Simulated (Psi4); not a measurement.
# BCl2F (dichlorofluoroborane) at wB97X-D/def2-QZVP (density fitting, sweep point 5)

Aim: the vertical singlet–triplet gap of BCl2F (dichlorofluoroborane) at wB97X-D/def2-QZVP (density fitting, sweep point 5), from 2 runs. 

The calculation is run with Psi4 1.11.

## (1) The system as given

BCl2F: 4 atoms, total charge 0, spin state singlet. As SMILES, `FB(Cl)Cl`. The shape is that of a PBE0-D4/def2-TZVP optimisation.

Bond lengths: F1–B2 1.310 Å, B2–Cl3 1.739 Å, B2–Cl4 1.739 Å. Angles: F1–B2–Cl3 119.3°, F1–B2–Cl4 119.3°, Cl3–B2–Cl4 121.5°.

## (2) A single-point energy at wB97X-D/def2-QZVP (density fitting, sweep point 5)

Contents of bcl2f.dat:

```
memory 1600 mb

molecule {
  F      0.21612798    -2.20213565    -1.47623515
  B      0.01494773    -0.15233082    -0.10212080
  Cl    -2.92820622     0.70634183     1.07982730
  Cl     2.69713051     1.64810574     0.49852865
  units bohr
  symmetry c1
}

set globals {
  basis                def2-QZVP
  reference            rks
  puream               true
  scf_type             df
  dft_radial_points    99
  dft_spherical_points 590
}

e = energy('wb97x-d')
```

On the command line:

```console
$ psi4 -n 1 bcl2f.dat bcl2f.out
```

bcl2f.out:

```text
[...]
  Running in c1 symmetry.
[...]
  Nuclear repulsion =  181.669072837694472
[...]
  Multiplicity = 1
[...]
  Nalpha       = 24
  Nbeta        = 24
[...]
    Number of basis functions: 254
[...]
   @DF-RKS iter   1: -1045.24949197475235   -3.20560e-01   2.01573e-03 DIIS/ADIIS
[...]
   @DF-RKS iter   7: -1045.31140806369558   -4.52203e-07   8.91942e-07 DIIS
[...]
    Orbital Energies [Eh]
    ---------------------
    Doubly Occupied:
       1A   -101.724139     2A   -101.724139     3A    -24.851793
       4A     -9.608856     5A     -9.608851     6A     -7.353409
       7A     -7.353409     8A     -7.348786     9A     -7.348785
      10A     -7.347239    11A     -7.347239    12A     -7.014585
      13A     -1.359127    14A     -0.980883    15A     -0.950038
      16A     -0.683038    17A     -0.606250    18A     -0.592934
      19A     -0.587143    20A     -0.491855    21A     -0.467536
      22A     -0.453118    23A     -0.433558    24A     -0.416813
[...]
  @DF-RKS Final Energy: -1045.31140806369558
   => Energetics <=
    Nuclear Repulsion Energy =            181.6690728376944719
    One-Electron Energy =               -1805.1584801036378849
    Two-Electron Energy =                 629.8062936539797647
    DFT Exchange-Correlation Energy =     -51.6279201380427324
    Empirical Dispersion Energy =          -0.0003743136891261
    VV10 Nonlocal Energy =                  0.0000000000000000
    Total Energy =                      -1045.3114080636955805
[...]
 Multipole Moments:
 ------------------------------------------------------------------------------------
     Multipole            Electronic (a.u.)      Nuclear  (a.u.)        Total (a.u.)
 ------------------------------------------------------------------------------------
 L = 1.  Multiply by 2.5417464519 to convert [e a0] to [Debye]
 Dipole X            :          0.0708951           -0.0786930           -0.0077979
 Dipole Y            :         -0.7223739            0.8018151            0.0794412
 Dipole Z            :         -0.4842623            0.5375133            0.0532511
 Magnitude           :                                                    0.0959552
[...]
```

Run time: 34 s. Hardware: 1 thread of Intel Xeon at 2.70GHz, shared host; peak memory 1.2 GiB.

## (3) The triplet, same level

Contents of bcl2f.in:

```
memory 1600 mb

molecule m {
  0 3
  F      0.21612798    -2.20213565    -1.47623515
  B      0.01494773    -0.15233082    -0.10212080
  Cl    -2.92820622     0.70634183     1.07982730
  Cl     2.69713051     1.64810574     0.49852865
  units bohr
  symmetry c1
}

set basis def2-QZVP
set reference uks
set puream true
set scf_type df
set dft_radial_points 99
set dft_spherical_points 590
set maxiter 100

e_tot, wfn = energy("wb97x-d", return_wfn=True)
print_variables()
```

On the command line:

```console
$ psi4 bcl2f.in bcl2f.out -n 1
```

bcl2f.out:

```text
[...]
  Running in c1 symmetry.
[...]
  Nuclear repulsion =  181.669072837694472
[...]
  Multiplicity = 3
[...]
  Nalpha       = 25
  Nbeta        = 23
[...]
    Number of basis functions: 254
[...]
   @DF-UKS iter   1: -1044.97557274233395   -4.66403e-02   2.09408e-03 DIIS/ADIIS
[...]
   @DF-UKS iter   9: -1045.06316766407417   -6.45961e-07   5.89195e-07 DIIS
[...]
   @S^2 Observed:                2.009727695E+00
[...]
    Orbital Energies [Eh]
    ---------------------
    Alpha Occupied:
       1A   -101.774882     2A   -101.774882     3A    -24.798548
       4A     -9.655626     5A     -9.655623     6A     -7.404755
       7A     -7.404754     8A     -7.396640     9A     -7.396639
      10A     -7.392520    11A     -7.392519    12A     -6.910507
      13A     -1.309436    14A     -1.011976    15A     -0.985532
      16A     -0.653358    17A     -0.593614    18A     -0.587982
      19A     -0.560729    20A     -0.497935    21A     -0.489778
      22A     -0.486069    23A     -0.469997    24A     -0.465886
      25A     -0.176494
    Alpha Virtual:
[...]
  @DF-UKS Final Energy: -1045.06316766407417
   => Energetics <=
    Nuclear Repulsion Energy =            181.6690728376944719
    One-Electron Energy =               -1804.4890229207494485
    Two-Electron Energy =                 629.3625300389810491
    DFT Exchange-Correlation Energy =     -51.6053733063111011
    Empirical Dispersion Energy =          -0.0003743136891261
    VV10 Nonlocal Energy =                  0.0000000000000000
    Total Energy =                      -1045.0631676640741716
[...]
 Multipole Moments:
 ------------------------------------------------------------------------------------
     Multipole            Electronic (a.u.)      Nuclear  (a.u.)        Total (a.u.)
 ------------------------------------------------------------------------------------
 L = 1.  Multiply by 2.5417464519 to convert [e a0] to [Debye]
 Dipole X            :          0.0282760           -0.0786930           -0.0504170
 Dipole Y            :         -0.2880643            0.8018151            0.5137509
 Dipole Z            :         -0.1931041            0.5375133            0.3444092
 Magnitude           :                                                    0.6205639
[...]
```

Run time: 77 s. Hardware: 1 thread of Intel Xeon at 2.70GHz, shared host; peak memory 1.2 GiB.

## (4) Results

At wB97X-D/def2-QZVP (density fitting, sweep point 5):

```
                                        quantity           value
                           singlet: total energy  -1045.31141 Eh
                          singlet: dipole moment          0.24 D
                            singlet: HOMO energy       -11.34 eV
                            singlet: LUMO energy         0.82 eV
                          singlet: HOMO–LUMO gap        12.16 eV
                      singlet: dispersion energy    -0.98 kJ/mol
                           triplet: total energy  -1045.06317 Eh
                          triplet: dipole moment          1.58 D
     triplet: HOMO energy (highest over α and β)        -4.80 eV
                      triplet: dispersion energy    -0.98 kJ/mol
                                   triplet: ⟨S²⟩           2.010
vertical energy of the triplet above the singlet        6.755 eV
```

In words: At this shape the triplet lies 6.75 eV (156 kcal/mol) above the singlet.
